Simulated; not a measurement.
# I in [Kr] 4d10 5s1.75 5p5.25: an all-electron calculation

Aim: the levels, the sizes of the orbitals and the parts of the energy of neutral iodine.

The numbers are computed with a radial shooting solver on a logarithmic mesh, Libxc functionals (scalar-relativistic Kohn-Sham, PBE, spin-polarised, spherical densities, point nucleus; open shells are filled with parallel spins first), except any that are marked as measured or tabulated.

### 1 The atom as given

| Item | Value |
| --- | --- |
| element | iodine (Z = 53) |
| charge | 0 |
| electrons | 53 |
| configuration | [Kr] 4d10 5s1.75 5p5.25 |

In the logs a row gives level, spin channel, occupation and eigenvalue; Etot, Ekin, Encl (electron-nucleus), Eh (Hartree) and Exc are energies, all in hartree; err is the last residual, it the number of iterations.

### 2 The calculation

The run's settings:

```text
Z 53
configuration [Kr] 4d10 5s1.75 5p5.25
relativity scalar-relativistic
functional pbe,pbe
spin polarised
nucleus point
c 137.035999084
```

What it wrote:

```text
1s      1   1.0000       -1212.19207652
2s      1   1.0000        -187.29703405
2p      1   3.0000        -168.10236119
3s      1   1.0000         -37.81277440
3p      1   3.0000         -31.59344487
3d      1   5.0000         -22.28174970
4s      1   1.0000          -6.65020700
4p      1   3.0000          -4.70153280
4d      1   5.0000          -1.86159071
5s      1   1.0000          -0.65779113
5p      1   3.0000          -0.27605530
1s      2   1.0000       -1212.19070483
2s      2   1.0000        -187.29635409
2p      2   3.0000        -168.10133376
3s      2   1.0000         -37.81156566
3p      2   3.0000         -31.59211375
3d      2   5.0000         -22.28049181
4s      2   1.0000          -6.64744092
4p      2   3.0000          -4.69859419
4d      2   5.0000          -1.85679054
5s      2   0.7500          -0.63343718
5p      2   2.2500          -0.25315065
Etot -7116.3077158847545
Ekin 7469.844028556726
Encl -17218.544234805195
Eh 2813.3942953843953
Exc -181.00180502068196
err 3.2078795477641082e-09
it 13
```

### 3 Orbitals and density

From the orbitals of this run (lengths in bohr):

```
  level  occupation  energy (eV)      <r>  outermost maximum (interpolated)  90 % within  nodes
  1s up           1       -32985  0.02722                            0.0175       0.0490      0
1s down           1       -32985  0.02722                            0.0175       0.0490      0
  2s up           1      -5096.6   0.1172                            0.0991        0.181      1
2s down           1      -5096.6   0.1172                            0.0991        0.181      1
  2p up           3      -4574.3   0.1025                            0.0795        0.167      0
2p down           3      -4574.3   0.1025                            0.0795        0.167      0
  3s up           1      -1028.9   0.3141                             0.286        0.461      2
3s down           1      -1028.9   0.3141                             0.286        0.461      2
  3p up           3      -859.70   0.3121                             0.279        0.468      1
3p down           3      -859.67   0.3121                             0.279        0.468      1
  3d up           5      -606.32   0.2886                             0.232        0.453      0
3d down           5      -606.28   0.2886                             0.232        0.453      0
  4s up           1      -180.96   0.7400                             0.681         1.07      3
4s down           1      -180.89   0.7399                             0.681         1.07      3
  4p up           3      -127.94   0.7920                             0.715         1.16      2
4p down           3      -127.86   0.7918                             0.715         1.16      2
  4d up           5      -50.656   0.9217                             0.778         1.41      1
4d down           5      -50.526   0.9200                             0.778         1.40      1
  5s up           1      -17.899    1.961                              1.71         2.87      4
5s down        0.75      -17.237    1.963                              1.70         2.88      4
  5p up           3       -7.512    2.451                              2.02         3.69      3
5p down        2.25       -6.889    2.481                              2.03         3.76      3
```

The radial density on a logarithmic grid:

```
r (bohr)  4πr²ρ (e/bohr)
0.000945           1.771
 0.00146           3.721
 0.00224           7.590
 0.00345           14.80
 0.00532           26.92
 0.00819           44.05
  0.0126           61.52
  0.0194           68.89
  0.0299           62.33
  0.0461           63.55
  0.0710           85.38
   0.110           79.61
   0.170           63.70
   0.262           73.64
   0.403           34.02
   0.621           27.18
   0.957           19.38
    1.47           6.187
    2.27           3.522
    3.50          0.9761
    5.38         0.08031
```

Slater integrals of the outer shells (eV):

```
integral  shells   value
      F0  5p, 5p  10.042
      F2  5p, 5p   5.315
      F0  5p, 5s  11.053
      G1  5p, 5s   7.141
      F0  5p, 4d  12.778
      F2  5p, 4d   3.294
      G1  5p, 4d   0.996
      G3  5p, 4d   0.915
      F0  5s, 5s  12.506
      F0  5s, 4d  15.400
```

X-ray form factor f at sin θ/λ (1/Å): 0.05: 51.91, 0.15: 45.71, 0.25: 39.34, 0.4: 32.07, 0.6: 24.86, 1: 17.27, 1.5: 12.10.

### 4 Summary of results

```
                        quantity                     value
                    total energy       -7116.30772 hartree
exchange-correlation share of it                    2.54 %
                            −T/E                    1.0497
          highest occupied level        5p down, -6.889 eV
    most extended occupied level  5p down, <r> = 2.48 bohr
 radius at density 0.001 e/bohr³                 4.52 bohr
    maxima of the radial density                         4
```

What this shows: The radial density shows 4 maxima for 5 occupied principal shells; where shells overlap, one shows as a shoulder or not at all. −T/E is 1.050: with relativity the kinetic term as defined here no longer equals −E. This is not the tabulated ground configuration, so its levels and sizes aren't those of the ground state, and no measured value stands beside it.

Cost: the run behind this took 0.32 s on one thread (processor not recorded).
